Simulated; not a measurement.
# KIr3: a trial structure relaxed, part 2 of 3

Where does KIr3 go from the start given, Cu3Au (L1_2) type (Pm-3m, No. 221)?

DFT PBE, scalar-relativistic, plane waves, PAW.

## 4. Relaxing cell and atoms (candidate A)

Contents of input.yaml:

```yaml
crystal:
  lattice:
    - [4.0715220971, 0.0, 0.0]
    - [0.0, 4.0715220971, 0.0]
    - [0.0, 0.0, 4.0715220971]
  atoms:
    - { symbol: K, position: [0.0, 0.0, 0.0] }
    - { symbol: Ir, position: [0.0, 0.5, 0.5] }
    - { symbol: Ir, position: [0.5, 0.0, 0.5] }
    - { symbol: Ir, position: [0.5, 0.5, 0.0] }
basis:
  ecutwfc: 420
kpoints:
  mp_grid: { grid: [12, 12, 12] }
hamiltonian:
  xc: pbe
scf:
  occupations: { method: gaussian, width: 0.1 }
output:
  forces: true
  stress: true
  eigenvalues: true
relax:
  adjacent_minimum: "off"
  f_tol: 0.01
  max_steps: 80
  cell: { stress_tol: 0.05 }
```

Started as:

```
$ dft run input.yaml --threads 1 --pin off --max-ram 2560MiB --backend cpu --events-out ev --progress --plain --runs-dir out
```

Output:

```text
Warning: RAYON_NUM_THREADS=1 ignored (pool sized by the plan → 1); use --threads N
Engine: dft, aarch64-unknown-linux-gnu
Pseudopotentials: kind: paw
Pseudopotential: K, paw, valence charge 9, recommended cutoff 420 eV (normal), K.paw
Pseudopotential: Ir, paw, valence charge 17, recommended cutoff 420 eV (normal), Ir.paw
Functional definition: PBE
  parameter kappa = 0.804
  parameter beta = 0.06672455060314922
  exchange = pbe_x(kappa = kappa, mu = beta*pi^2/3)
  correlation = pbe_c(beta = beta)
Crystal: 4 atoms, lattice volume = 67.495 Å³
Basis set: ecut = 420 eV, 1357 PW (Γ), exchange–correlation on 60×60×60 points (8 copies of the dense FFT grid, shifted against one another)
Bands: 36, of which v1, the nominal top of the filled ones, is band 30 counted from 1 (29 counted from 0)
Symmetry: 48 space group operations
Space group: Pm-3m (ITA 221), of the structure as read, at distance tolerance 4.1e-5 Å
k-points: 84 of 1728
Non-local potential: K, projectors of the file, l = 0: 3, l = 1: 2, l = 2: 2
Non-local potential: Ir, projectors of the file, l = 0: 3, l = 1: 2, l = 2: 2, l = 3: 1
PAW form: soft (Blöchl's): semilocal exchange-correlation on the pseudo side does not see the compensation charge
PAW one-centre angular grid: K, 110 points (default); XC on 64 Gauss nodes
PAW one-centre angular grid: Ir, 590 points (default); XC on 64 Gauss nodes
Initial density: superposition of atomic densities (neutral atoms: chi_scale 0, normalization atom), corrected by the library's trained network
Initial wavefunctions: pseudopotential atomic-orbital guess
Functional: x = pbe(κ = 0.804, μ = 0.2195149727645171), c = pbe(β = 0.06672455060314922)
SCF iter   1: F=—  HF=-37338.709842 eV  |F-HF|=—  |Δ(HF+E_count)|=         —  Δρ=4.35e-3  dr2=5.85e-3  ethr=1.77e-3  ⟨swp⟩=5.6  Hψ=11421  notcnv=0
preconditioner: auto → Kerker (q_TF=auto, 2.675 Å⁻¹)  [metal: Δε(μ)=0.011 eV  Ē_g=7.016 eV  σ=0.100 eV  W_gap=0.06  n_scr=26 (ndim 8)  ℏωp=26.4 eV  f_vac=0.000  D(μ)=5.57/eV (n_scr^D=80)]
SCF iter   2: F=—  HF=-37338.710085 eV  |F-HF|=—  |Δ(HF+E_count)|=   2.42e-4  Δρ=2.38e-3  dr2=1.81e-3  ethr=9.75e-6  ⟨swp⟩=2.2  Hψ=4203  notcnv=0
SCF iter   3: F=—  HF=-37338.710026 eV  |F-HF|=—  |Δ(HF+E_count)|=   5.89e-5  Δρ=3.15e-4  dr2=4.93e-5  ethr=3.01e-6  ⟨swp⟩=2.0  Hψ=4348  notcnv=0
SCF iter   4: F=—  HF=-37338.710022 eV  |F-HF|=—  |Δ(HF+E_count)|=   3.75e-6  Δρ=9.27e-5  dr2=6.61e-6  ethr=8.22e-8  ⟨swp⟩=2.2  Hψ=4384  notcnv=0
SCF iter   5: F=—  HF=-37338.710022 eV  |F-HF|=—  |Δ(HF+E_count)|=   4.13e-7  Δρ=2.73e-5  dr2=6.16e-7  ethr=1.10e-8  ⟨swp⟩=2.3  Hψ=3806  notcnv=0
SCF iter   6: F=-37338.710022 eV  HF=-37338.710022 eV  |F-HF|=2.58e-9  |Δ(HF+E_count)|=   2.59e-8  Δρ=5.28e-6  dr2=1.30e-8  ethr=1.67e-10  ⟨swp⟩=6.7  Hψ=11197  notcnv=0
SCF 1 converged in 6 iterations: F = -37338.710022 eV  dr2 = 1.30e-8
relax step   1: F+E_penalty+E_count = -37338.71002154 eV  Δ(F+E_penalty+E_count) = +0.000e0 eV  max|allowed force component| = 5.818e-29 eV/Å  Δτ_max = 0.0000 Å  P = -0.384 GPa  Ω = 67.495 Å³  (6 SCF iters, dr2 threshold 1.00e-7 eV, accepted)
Crystal: 4 atoms, lattice volume = 67.028 Å³
Initial density: handed on by an earlier stage of this run
Initial wavefunctions: those handed on with the density
iter 1 solved again at ethr=2.12e-7 eV; its pass at ethr=3.10e-3 eV (dr2=1.27e-4 eV) is discarded
SCF iter   1: F=—  HF=-37338.709746 eV  |F-HF|=—  |Δ(HF+E_count)|=         —  Δρ=4.78e-4  dr2=1.64e-4  ethr=2.12e-7  ⟨swp⟩=2.0  Hψ=13172  notcnv=0
preconditioner: auto → Kerker (q_TF=auto, 2.678 Å⁻¹)  [metal: Δε(μ)=0.008 eV  Ē_g=7.046 eV  σ=0.100 eV  W_gap=0.05  n_scr=18 (ndim 8)  ℏωp=26.4 eV  f_vac=0.000  D(μ)=5.66/eV (n_scr^D=80)]
SCF iter   2: F=—  HF=-37338.709711 eV  |F-HF|=—  |Δ(HF+E_count)|=   3.49e-5  Δρ=2.36e-4  dr2=4.54e-5  ethr=2.12e-7  ⟨swp⟩=1.1  Hψ=3087  notcnv=0
SCF iter   3: F=—  HF=-37338.709702 eV  |F-HF|=—  |Δ(HF+E_count)|=   9.28e-6  Δρ=4.55e-5  dr2=2.49e-6  ethr=7.57e-8  ⟨swp⟩=2.0  Hψ=3959  notcnv=0
iter 4 did not close the SCF: its close was put off for the readings that it lacked (scf_convergence_deferred on its scf_iter line)
SCF iter   4: F=-37338.709701 eV  HF=-37338.709701 eV  |F-HF|=1.25e-7  |Δ(HF+E_count)|=   8.50e-7  Δρ=1.34e-5  dr2=2.08e-7  ethr=4.16e-9  ⟨swp⟩=2.0  Hψ=4064  notcnv=0
iter 5 did not close the SCF: its close was put off for the readings that it lacked (scf_convergence_deferred on its scf_iter line)
SCF iter   5: F=-37338.709701 eV  HF=-37338.709701 eV  |F-HF|=6.55e-11  |Δ(HF+E_count)|=   5.69e-8  Δρ=3.11e-6  dr2=4.79e-9  ethr=3.47e-10  ⟨swp⟩=2.0  Hψ=4141  notcnv=0
SCF iter   6: F=-37338.709701 eV  HF=-37338.709701 eV  |F-HF|=0.00e0  |Δ(HF+E_count)|=  6.04e-10  Δρ=6.78e-7  dr2=2.58e-10  ethr=7.98e-12  ⟨swp⟩=1.0  Hψ=8197  notcnv=0
SCF 2 converged in 6 iterations: F = -37338.709701 eV  dr2 = 2.58e-10
relax step   2: F+E_penalty+E_count = -37338.70970095 eV  Δ(F+E_penalty+E_count) = +3.206e-4 eV  max|allowed force component| = 2.429e-29 eV/Å  Δτ_max = 0.0000 Å  P = +0.700 GPa  Ω = 67.028 Å³  energy of the carried Pulay correction = +1.287e-4 eV  (6 SCF iters, dr2 threshold 3.69e-7 eV, rejected (line search))
Crystal: 4 atoms, lattice volume = 67.329 Å³
iter 1 solved again at ethr=8.19e-8 eV; its pass at ethr=3.10e-3 eV (dr2=4.91e-5 eV) is discarded
SCF iter   1: F=—  HF=-37338.710295 eV  |F-HF|=—  |Δ(HF+E_count)|=         —  Δρ=3.10e-4  dr2=6.88e-5  ethr=8.19e-8  ⟨swp⟩=2.0  Hψ=12921  notcnv=0
preconditioner: auto → Kerker (q_TF=auto, 2.676 Å⁻¹)  [metal: Δε(μ)=0.010 eV  Ē_g=7.020 eV  σ=0.100 eV  W_gap=0.06  n_scr=26 (ndim 8)  ℏωp=26.4 eV  f_vac=0.000  D(μ)=5.76/eV (n_scr^D=80)]
SCF iter   2: F=—  HF=-37338.710278 eV  |F-HF|=—  |Δ(HF+E_count)|=   1.69e-5  Δρ=1.53e-4  dr2=1.91e-5  ethr=8.19e-8  ⟨swp⟩=1.7  Hψ=3727  notcnv=0
SCF iter   3: F=—  HF=-37338.710268 eV  |F-HF|=—  |Δ(HF+E_count)|=   1.04e-5  Δρ=2.92e-5  dr2=1.04e-6  ethr=3.18e-8  ⟨swp⟩=2.0  Hψ=4004  notcnv=0
SCF iter   4: F=—  HF=-37338.710269 eV  |F-HF|=—  |Δ(HF+E_count)|=   9.81e-7  Δρ=8.75e-6  dr2=8.83e-8  ethr=1.73e-9  ⟨swp⟩=2.0  Hψ=4066  notcnv=0
SCF iter   5: F=—  HF=-37338.710269 eV  |F-HF|=—  |Δ(HF+E_count)|=   2.47e-8  Δρ=2.37e-6  dr2=2.77e-9  ethr=1.47e-10  ⟨swp⟩=2.0  Hψ=4148  notcnv=0
SCF iter   6: F=—  HF=-37338.710269 eV  |F-HF|=—  |Δ(HF+E_count)|=  1.67e-10  Δρ=5.07e-7  dr2=1.37e-10  ethr=4.61e-12  ⟨swp⟩=2.1  Hψ=4218  notcnv=0
SCF iter   7: F=-37338.710269 eV  HF=-37338.710269 eV  |F-HF|=7.28e-12  |Δ(HF+E_count)|=  2.91e-11  Δρ=1.02e-7  dr2=5.36e-12  ethr=1.00e-12  ⟨swp⟩=4.0  Hψ=9830  notcnv=0
SCF 3 converged in 7 iterations: F = -37338.710269 eV  dr2 = 5.36e-12
relax step   3: F+E_penalty+E_count = -37338.71026867 eV  Δ(F+E_penalty+E_count) = -2.471e-4 eV  max|allowed force component| = 2.971e-29 eV/Å  Δτ_max = 0.0000 Å  P = -0.004 GPa  Ω = 67.329 Å³  energy of the carried Pulay correction = +4.569e-5 eV  (7 SCF iters, accepted)
Initial wavefunctions: pseudopotential atomic-orbital guess (no wavefunctions were taken with the density)
iter 1 solved again at ethr=5.65e-8 eV; its pass at ethr=3.10e-3 eV (dr2=3.39e-5 eV) is discarded
SCF iter   1: F=—  HF=-37338.710240 eV  |F-HF|=—  |Δ(HF+E_count)|=         —  Δρ=5.83e-6  dr2=3.72e-9  ethr=5.65e-8  ⟨swp⟩=3.1  Hψ=18458  notcnv=0
eigensolver tolerance schedule: the retry pair's looser diagonalisation over-reported the residual by 9126.62 of it (diagonalisation noise at 0.20 of the residual, at the tolerance the schedule requests for it); recorded, not acted on — ethr = c·dr2/N_el stays at c = 1.0e-1
preconditioner: auto → Kerker (q_TF=auto, 2.676 Å⁻¹)  [metal: Δε(μ)=0.010 eV  Ē_g=7.020 eV  σ=0.100 eV  W_gap=0.05  n_scr=26 (ndim 8)  ℏωp=26.4 eV  f_vac=0.000  D(μ)=5.74/eV (n_scr^D=80)]
SCF iter   2: F=—  HF=-37338.710225 eV  |F-HF|=—  |Δ(HF+E_count)|=   1.48e-5  Δρ=2.92e-6  dr2=8.95e-10  ethr=6.19e-12  ⟨swp⟩=2.9  Hψ=6387  notcnv=0
iter 3 did not close the SCF: its close was put off for the readings that it lacked (scf_convergence_deferred on its scf_iter line)
SCF iter   3: F=-37338.710225 eV  HF=-37338.710225 eV  |F-HF|=7.28e-12  |Δ(HF+E_count)|=  6.55e-11  Δρ=3.49e-7  dr2=2.03e-11  ethr=1.49e-12  ⟨swp⟩=3.0  Hψ=5283  notcnv=0
iter 4 did not close the SCF: its close was put off for the readings that it lacked (scf_convergence_deferred on its scf_iter line)
SCF iter   4: F=-37338.710225 eV  HF=-37338.710225 eV  |F-HF|=0.00e0  |Δ(HF+E_count)|=  7.28e-12  Δρ=8.86e-8  dr2=1.90e-12  ethr=1.00e-12  ⟨swp⟩=1.0  Hψ=3024  notcnv=0
iter 5 did not close the SCF: its close was put off for the readings that it lacked (scf_convergence_deferred on its scf_iter line)
SCF iter   5: F=-37338.710225 eV  HF=-37338.710225 eV  |F-HF|=0.00e0  |Δ(HF+E_count)|=  7.28e-12  Δρ=9.42e-9  dr2=6.09e-14  ethr=1.00e-12  ⟨swp⟩=1.0  Hψ=3024  notcnv=0
iter 6 did not close the SCF: its close was put off for the readings that it lacked (scf_convergence_deferred on its scf_iter line)
SCF iter   6: F=-37338.710225 eV  HF=-37338.710225 eV  |F-HF|=7.28e-12  |Δ(HF+E_count)|=    0.00e0  Δρ=3.33e-9  dr2=7.82e-15  ethr=1.00e-12  ⟨swp⟩=1.0  Hψ=3024  notcnv=0
SCF iter   7: F=-37338.710225 eV  HF=-37338.710225 eV  |F-HF|=7.28e-12  |Δ(HF+E_count)|=  7.28e-12  Δρ=7.44e-10  dr2=3.20e-16  ethr=1.00e-12  ⟨swp⟩=1.0  Hψ=6384  notcnv=0
SCF 4 converged in 7 iterations: F = -37338.710225 eV  dr2 = 3.20e-16
relax step   4: F+E_penalty+E_count = -37338.71022487 eV  Δ(F+E_penalty+E_count) = +4.379e-5 eV  max|allowed force component| = 3.524e-29 eV/Å  Δτ_max = 0.0000 Å  P = -0.003 GPa  Ω = 67.329 Å³  stress off target by 2.63e-3 GPa  SCF on the basis re-selected at this cell (its energy is not comparable with the rows above)  (7 SCF iters)
basis re-selected at this cell: Δ(F+E_penalty+E_count) = +4.379e-5 eV, ΔP = +0.001 GPa vs the last step (what re-selecting the basis moved, of the pressure what is left beyond the Pulay correction that the steps carried, after the strain that the cell walked since its last selection, with what the two solves' SCF thresholds leave and, on support functions, any second-order correction that the steps lacked; it is no measure of the basis error at this ecutwfc). This SCF's stress stands 2.63e-3 GPa from its target on what of the cell is left free (relax.cell.stress_tol is 5.00e-2 GPa) and its largest allowed force component is 3.52e-29 eV/Å (relax.f_tol is 1.00e-2 eV/Å): within both
SCF converged after 7 iterations
Free energy (F): -37338.710225 eV
Harris-Foulkes:  -37338.710225 eV  (|F-HF|=7.28e-12)
Internal energy: -37338.681513 eV  (E = F + TS)
E sigma→0 (E₀):  -37338.695869 eV
Entropy (-TS):   -0.028712 eV (-7.178 meV/atom)
Fermi energy:    17.615404 eV
--- Per-component energies (eV) ---
  E_band       = -549.330032
  E_kinetic    = 2124.741665
  E_local      = -4509.684113  (includes V_loc(G=0)·N_el)
  E_nonlocal   = 237.074889
  E_hartree    = 1693.511242
  E_xc         = -936.036921
  E_vxc        = -1061.055722  (∫ρ·V_xc dr)
  E_paw        = -28453.924862  (= ΣΔE_a)
  E_vpaw       = -727.429426  (= ΣTr[D̂ρ^β])
  E_aug_tail   = 0.000191  (compensation charges beyond the density's cutoff)
  E_ewald      = -7494.363604
  E_smearing   = -0.028712  (= −TS)
  E_closure    = 0.000000  (closes the sum)
  Σ components = -37338.710225   (vs F -37338.710225, Δ=0.00e0)
--- Forces (eV/Å), atoms counted from 1 ---
  atom   1  K      0.00000000    -0.00000000     0.00000000
  atom   2  Ir    -0.00000000    -0.00000000     0.00000000
  atom   3  Ir    -0.00000000     0.00000000    -0.00000000
  atom   4  Ir    -0.00000000     0.00000000     0.00000000
  max |Σ_I F_I| component: 4.10e-29 eV/Å
--- Stress (GPa, compression-positive) ---
       -0.002630       0.000000      -0.000000
        0.000000      -0.002630       0.000000
       -0.000000       0.000000      -0.002630
  P = ⅓ Tr σ = -0.0026 GPa (-0.026 kbar)
--- Band table (eV; the first three rows and the last of 84) ---
  k-point 0: bands = ["-73.7609", "-73.7321", "-73.7321", "-30.8516", "-30.8516", "-30.8516", "-30.5126", "-30.5126", "-30.5126", "-30.4858", "-30.4858", "-30.4858", "-10.5001", "5.7453", "5.7453", "5.7453", "10.2365", "13.2614", "13.3675", "13.3675", "13.4072", "13.4072", "13.4072", "16.7062", "16.7062", "16.7062", "18.0058", "18.0058", "19.1026", "19.4771", "19.4771", "19.4771", "21.8476", "21.8476", "21.8476", "24.5853"]
  k-point 1: bands = ["-73.7605", "-73.7325", "-73.7321", "-30.8496", "-30.8496", "-30.8480", "-30.5133", "-30.5133", "-30.5128", "-30.4899", "-30.4870", "-30.4870", "-10.4977", "5.6973", "5.7381", "5.7381", "10.3366", "13.3291", "13.4258", "13.4312", "13.4398", "13.4679", "13.4679", "16.6637", "16.7356", "16.7356", "17.9319", "18.0089", "19.0229", "19.1554", "19.1554", "19.4773", "21.2286", "22.1242", "22.1242", "24.5832"]
  k-point 2: bands = ["-73.7592", "-73.7338", "-73.7321", "-30.8440", "-30.8440", "-30.8380", "-30.5159", "-30.5159", "-30.5133", "-30.5015", "-30.4902", "-30.4902", "-10.4912", "5.5722", "5.7183", "5.7183", "10.6216", "13.4998", "13.5045", "13.6050", "13.6480", "13.6480", "13.6518", "16.5448", "16.8134", "16.8134", "17.7170", "18.0125", "18.4756", "18.4756", "18.7911", "19.4779", "20.0392", "22.6371", "22.6371", "24.5803"]
  k-point 83: bands = ["-73.7416", "-73.7416", "-73.7416", "-31.0262", "-30.6638", "-30.6638", "-30.6588", "-30.6588", "-30.6588", "-30.4132", "-30.4132", "-30.4132", "-10.4554", "5.5474", "5.5474", "5.5474", "12.5407", "12.5407", "12.5407", "14.2843", "15.3432", "15.3432", "15.3432", "16.4502", "16.4502", "16.4502", "17.3726", "17.3726", "17.8073", "19.0785", "19.0785", "19.0785", "20.9717", "20.9717", "20.9717", "22.4437"]
--- Relaxed structure (3 steps of the walk, 2 accepted, 1 SCFs on fresh bases) ---
  F+E_penalty+E_count = -37338.71022487 eV   max|allowed force component| = 3.524e-29 eV/Å   (the final SCF, on the basis selected at the relaxed cell)
  cell:  # Å, volume = 67.3286 Å³
    - [4.06817813878232, 0.0, 0.0]
    - [-1.2839532962581572e-34, 4.06817813878232, 0.0]
    - [-6.419766481290786e-35, 0.0, 4.06817813878232]
  atoms:
    - { symbol: K, position: [-2.780561741948581e-47, -7.842430498570659e-49, -7.170222170121751e-48] }
    - { symbol: Ir, position: [-1.346939775650962e-47, 0.49999999999999994, 0.49999999999999994] }
    - { symbol: Ir, position: [0.49999999999999994, -8.850742991244035e-48, 0.49999999999999994] }
    - { symbol: Ir, position: [0.49999999999999994, 0.49999999999999994, 0.0] }
```

Run time: 37 s. Hardware: 1 thread of Arm Neoverse V2, shared host; peak memory 0.43 GiB.

Relaxation path:

```
step  energy from step 1 (eV/cell)  largest force component (eV/Å)  pressure (GPa)  volume (Å³)
   1                        0.0000                          0.0000           -0.38        67.49
   2                        0.0003                          0.0000            0.70        67.03
   3                       -0.0002                          0.0000            0.00        67.33
   4                       -0.0002                          0.0000            0.00        67.33
```

Step 1 is the start. Step 4 repeats the geometry before it on a plane-wave basis chosen anew for that cell, so its energy need not be comparable with the rows above. Step 2 was tried and not accepted.

|  | before | after | change |
| --- | --- | --- | --- |
| a (Å) | 4.072 | 4.068 | -0.1 % |
| b (Å) | 4.072 | 4.068 | -0.1 % |
| c (Å) | 4.072 | 4.068 | -0.1 % |
| volume (Å³/atom) | 16.87 | 16.83 | -0.2 % |
| shortest distance (Å) | 2.879 | 2.877 | -0.1 % |
| space group (0.01 Å) | Pm-3m | Pm-3m | same |

The run keeps the 48 symmetry operations of the start, so it could not have lowered the symmetry.

## 5. Stability test: the unmoved cell on a coarse mesh (candidate A)

Contents of input.yaml:

```yaml
crystal:
  lattice:
    - [0.0, 4.0681781388, 0.0]
    - [0.0, 0.0, 4.0681781388]
    - [8.1363562776, 0.0, 0.0]
  atoms:
    - { symbol: K, position: [0.0, 0.0, 0.5] }
    - { symbol: K, position: [0.0, 0.0, 0.0] }
    - { symbol: Ir, position: [0.5, 0.5, 0.5] }
    - { symbol: Ir, position: [0.5, 0.5, 1.0] }
    - { symbol: Ir, position: [0.0, 0.5, 0.25] }
    - { symbol: Ir, position: [0.0, 0.5, 0.75] }
    - { symbol: Ir, position: [0.5, 0.0, 0.25] }
    - { symbol: Ir, position: [0.5, 0.0, 0.75] }
basis:
  ecutwfc: 420
kpoints:
  mp_grid: { grid: [6, 6, 4] }
hamiltonian:
  xc: pbe
scf:
  occupations: { method: gaussian, width: 0.1 }
output:
  forces: true
  stress: true
  eigenvalues: true
```

Started as:

```
$ dft run input.yaml --threads 1 --pin off --max-ram 2560MiB --backend cpu --events-out ev --progress --plain --runs-dir out
```

Output, cut to the lines that bear on the results:

```text
Warning: RAYON_NUM_THREADS=1 ignored (pool sized by the plan → 1); use --threads N
[...]
[... 4 set-up lines as earlier in the session ...]
[...]
Crystal: 8 atoms, lattice volume = 134.657 Å³
[...]
  atom   5  Ir     0.00000000     0.00000000     0.00000000
  atom   6  Ir     0.00000000     0.00000000     0.00000000
  atom   7  Ir     0.00000000     0.00000000     0.00000000
  atom   8  Ir     0.00000000     0.00000000     0.00000000
[...]
--- Stress (GPa, compression-positive) ---
        0.342489       0.000000       0.000000
        0.000000      -0.243224       0.000000
        0.000000       0.000000      -0.243224
  P = ⅓ Tr σ = -0.0480 GPa (-0.480 kbar)
--- Band table (eV; the first three rows and the last of 30) ---
[...]
```

Run time: 13 s. Hardware: 1 thread of Arm Neoverse V2, shared host; peak memory 0.49 GiB.

The cell is 2 times the relaxed one, so that distortions of longer period can show.

[end of part 2 of 3]
